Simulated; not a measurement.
**FePt3 (Pm-3m): equation of state**

One table from this session's results is given with a row withheld; the runs are named, their logs left out.

Program: an electronic-structure code. Level of theory: DFT LDA, scalar-relativistic, plane waves, PAW. These are calculated values, not measurements.

**The structure to begin with**

It takes space group P4/mmm (No. 123, tetragonal). Conventional cell: a = 3.827 Å, b = 3.827 Å, c = 3.812 Å, α = 90.00°, β = 90.00°, γ = 90.00°. Fe (site symmetry 4/mmm) is surrounded by 12 Pt at 2.70 to 2.71 Å. Pt (site symmetry 4/mmm) has 8 Pt at 2.70 Å and 4 Fe at 2.71 Å as nearest neighbours. Pt (site symmetry mmm) is surrounded by 4 Fe at 2.70 Å and 8 Pt at 2.70 to 2.71 Å.

Structure file:

```xyz
8
Lattice="0.0000 3.8270 3.8270 0.0000 -3.8270 3.8270 3.8122 0.0000 0.0000" Properties=species:S:1:pos:R:3 pbc="T T T"
Fe    0.0000    0.0000    0.0000
Pt    0.0000    1.9135    1.9135
Pt    1.9061    0.0000    1.9135
Pt    1.9061    1.9135    0.0000
Fe    0.0000    0.0000    3.8270
Pt    0.0000    1.9135    5.7405
Pt    1.9061    0.0000    5.7405
Pt    1.9061    1.9135    3.8270
```

This cell comes from an earlier session at LDA: 13.958 Å³/atom at 0.00 GPa, on a 8×8×10 mesh. The large moments point both ways and cancel.

Volume factors to run: 0.980, 1.020, 0.960, 1.040.

Set-up of the first run:

The input, input.yaml:

```yaml
crystal:
  lattice:
    - [0.0, 3.8013319202, 3.8013319202]
    - [0.0, -3.8013319202, 3.8013319202]
    - [3.7865830212, 0.0, 0.0]
  atoms:
    - { symbol: Fe, position: [0.0, 0.0, 0.0], spin: 3.4 }
    - { symbol: Pt, position: [0.5, 0.0, 0.0] }
    - { symbol: Pt, position: [0.2500002181, 0.2500002181, 0.5] }
    - { symbol: Pt, position: [0.2500002181, -0.2500002181, 0.5] }
    - { symbol: Fe, position: [0.5, 0.5, 0.0], spin: -3.4 }
    - { symbol: Pt, position: [1.0, 0.5, 0.0] }
    - { symbol: Pt, position: [0.7499997819, 0.7499997819, 0.5] }
    - { symbol: Pt, position: [0.7499997819, 0.2500002181, 0.5] }
basis:
  ecutwfc: 420
  ecutrho_ratio: 4
kpoints:
  mp_grid: { grid: [8, 8, 10] }
hamiltonian:
  xc: lda
scf:
  occupations: { method: gaussian, width: 0.05 }
output:
  forces: true
  stress: true
  eigenvalues: true
  populations: true
magnetization:
  spin_polarized: true
relax:
  f_tol: 0.01
  max_steps: 40
  cell: { stress_tol: 0.1, fix: [volume] }
```

Run with:

```sh
$ dft run input.yaml --threads 4 --pin off --max-ram 10240MiB --backend cpu --events-out ev --progress --plain --runs-dir out
```

Steps of the session up to this table: Scaling the volume by 0.980; At 1.020 of the relaxed volume; Scaling the volume by 0.960; Scaling the volume by 1.040.

One of the session's tables, all rows but one given; the rest of the session is left out.

It belongs to the step «Energy and pressure against volume». 

| volume (Å³/atom) | energy (meV/atom) | pressure (GPa) | moment of atom 1 (μB) |
| --- | --- | --- | --- |
| 13.400 | 21.11 | 12.63 | 3.00 |
| 13.679 | ? | ? | ? |
| 13.958 | 0.00 | 0.00 | 3.09 |
| 14.237 | 4.70 | -5.27 | 3.13 |
| 14.517 | 18.03 | -9.93 | 3.17 |

**Question.** Estimate the row for volume (Å³/atom) = 13.679.

Worked estimate for «energy (meV/atom)». A straight line through the neighbours (13.400, 21.11) and (13.958, 0.00) gives 21.11 + (0.00 − 21.11) × (13.679 − 13.400) / (13.958 − 13.400) = 10.55; a parabola fitted to 3 rows on both sides gives 5.47.

**Answer.** energy (meV/atom): 5.06; pressure (GPa): 5.94; moment of atom 1 (μB): 3.05. In «energy (meV/atom)» the line misses by +5.49 and the parabola by +0.41.

To keep in mind: Warnings in the runs' records: anti translation declined, stability check not made.

Timing: 5 of the runs behind this (inputs of 8 atoms) needed 2.8 to 5.7 min of wall time each (median 3 min), on 4 threads of AMD EPYC (Zen 3). The hosts were shared, and the program was a development build.
